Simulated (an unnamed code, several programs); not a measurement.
MgSnP2, ordered on the zincblende lattice (R3m) with 4 atoms a cell, relaxed with r2SCAN in the unnamed code (plane waves, PAW): the symmetry is R3m (No. 160, trigonal); a = 4.138 Å, c = 20.330 Å in the conventional setting, 25.12 Å³ an atom. Mg is surrounded by 4 P at 2.47–2.64 Å; Sn is surrounded by 4 P at 2.43–2.62 Å; P is surrounded by 1 Sn at 2.43 Å and 3 Mg at 2.47 Å; P is surrounded by 3 Sn at 2.62 Å and 1 Mg at 2.64 Å. The cell was then scaled with its shape and fractional coordinates held, which makes it stiffer than a relaxed compression. No spin polarisation. The prototype was imposed, so other structures may be more stable.

```
V (Å³/atom)  E (meV/atom)
     23.613         19.45
     24.366          4.57
     25.120          0.00
     26.627         15.59
```

Problem. Pass a cubic E = c₀ + c₁u + c₂u² + c₃u³, with u = V − 24.931 Å³, through these points.

Solution. c₀ = 0.26, c₁ = -2.880, c₂ = 8.060, c₃ = -0.6087 (meV and Å³).

Problem. Where is the minimum, and what bulk modulus follows?

Solution. dE/du = 0 at u = +0.182, so V₀ = 25.11 Å³. B = V₀ d²E/dV² = 25.11 × (2c₂ + 6c₃u) = 25.11 × 15.453 = 388 meV/Å³, and 1 meV/Å³ is 0.16022 GPa: 62 GPa. A third-order Birch-Murnaghan fit to all five points gives 25.12 Å³ and 62 GPa.

Problem. Predict the energy and the pressure at the withheld volume, 25.874 Å³.

Solution. With u = +0.943: E ≈ 4.20 meV and P = −dE/dV ≈ -1.71 GPa. The run gives 4.07 meV and, from its stress, -1.69 GPa.

Timing: 5 of the runs behind this (r2SCAN single point; inputs of 4 atoms) needed 9.8 to 11 s of wall time each (median 10 s), on 2 threads of Arm Neoverse V1. Launch command: `dft run input.yaml --threads 2 --pin off --max-ram 2764MiB --backend cpu --events-out ev --progress --plain --runs-dir out`. The hosts were shared with other jobs. The unnamed code was a development build.
